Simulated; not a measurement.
**Si63C64 defect cell: relaxing the atoms**

The task, for Si63C64 defect cell: 2 runs in a chain (relaxing the atoms).

Method: DFT PBE, scalar-relativistic, plane waves, PAW.

## 1. The starting structure

Symmetry: P3m1, No. 156, trigonal system. Conventional cell: a = 12.377 Å, b = 12.377 Å, c = 10.129 Å, α = 90.00°, β = 90.00°, γ = 120.00°. Si (site symmetry m) has 4 C at 1.90 Å as nearest neighbours. Si (site symmetry 3m) is surrounded by 4 C at 1.90 Å. Around C (site symmetry 3m) lie 3 Si at 1.90 Å. Around C (site symmetry m) lie 4 Si at 1.90 Å. C (site symmetry 3m) has 4 Si at 1.90 Å as nearest neighbours. C (site symmetry m) has 3 Si at 1.90 Å as nearest neighbours. Si (site symmetry 1) is surrounded by 4 C at 1.90 Å. Only part of the 39 independent sites is listed.

The input asks for a charge of -1 e on the cell.

Coordinates:

```cif
data_structure
_symmetry_space_group_name_H-M 'P3m1'
_symmetry_Int_Tables_number 156
_cell_length_a 12.3767
_cell_length_b 12.3767
_cell_length_c 10.1290
_cell_angle_alpha 90.000
_cell_angle_beta 90.000
_cell_angle_gamma 120.000
_cell_volume 1343.72
loop_
_atom_site_label
_atom_site_type_symbol
_atom_site_symmetry_multiplicity
_atom_site_Wyckoff_symbol
_atom_site_fract_x
_atom_site_fract_y
_atom_site_fract_z
_atom_site_occupancy
Si1 Si 3 d 0.08333 0.16667 0.24990 1
Si2 Si 1 a 0.00000 0.00000 0.49986 1
Si3 Si 3 d 0.16667 0.08333 0.74991 1
C1 C 1 a 0.00000 0.00000 0.18729 1
C2 C 3 d 0.08333 0.16667 0.43734 1
C3 C 1 a 0.00000 0.00000 0.68729 1
C4 C 3 d 0.16667 0.08333 0.93734 1
Si4 Si 6 e 0.00000 0.25000 0.99986 1
Si5 Si 6 e 0.08333 0.41667 0.24990 1
Si6 Si 6 e 0.00000 0.25000 0.49986 1
Si7 Si 3 d 0.16667 0.33333 0.74991 1
C5 C 6 e 0.00000 0.25000 0.18729 1
C6 C 6 e 0.08333 0.41667 0.43734 1
C7 C 6 e 0.00000 0.25000 0.68729 1
C8 C 3 d 0.16667 0.33333 0.93734 1
Si8 Si 3 d 0.00000 0.50000 0.99986 1
Si9 Si 3 d 0.00000 0.50000 0.49986 1
Si10 Si 3 d 0.16667 0.58333 0.74991 1
C9 C 3 d 0.00000 0.50000 0.18729 1
C10 C 3 d 0.00000 0.50000 0.68729 1
C11 C 3 d 0.16667 0.58333 0.93734 1
Si11 Si 3 d 0.33333 0.16667 0.24990 1
Si12 Si 6 e 0.41667 0.08333 0.74991 1
C12 C 3 d 0.33333 0.16667 0.43734 1
C13 C 6 e 0.41667 0.08333 0.93734 1
Si13 Si 3 d 0.25000 0.50000 0.99986 1
Si14 Si 1 b 0.33333 0.66667 0.24990 1
Si15 Si 3 d 0.25000 0.50000 0.49986 1
C14 C 3 d 0.25000 0.50000 0.18729 1
C15 C 1 b 0.33333 0.66667 0.43734 1
C16 C 3 d 0.25000 0.50000 0.68729 1
Si16 Si 3 d 0.58333 0.16667 0.24990 1
C17 C 3 d 0.58333 0.16667 0.43734 1
Si17 Si 3 d 0.50000 0.25000 0.99986 1
Si18 Si 3 d 0.50000 0.25000 0.49986 1
Si19 Si 1 c 0.66667 0.33333 0.74991 1
C18 C 3 d 0.50000 0.25000 0.18729 1
C19 C 3 d 0.50000 0.25000 0.68729 1
C20 C 1 c 0.66667 0.33333 0.93734 1
```

(Part 1 of 3 ends here.)

Of two timed runs behind this (PBE relaxation; inputs of 127 atoms), the shorter took 42 s of wall time and the longer 82 s, on 8 threads of Intel Xeon 6975P-C (Granite Rapids). Launch command: `dft run input.yaml --threads 8 --pin off --max-ram 24576MiB --backend cpu --events-out ev --progress --plain --runs-dir out`. The hosts were shared, and the program was a development build.
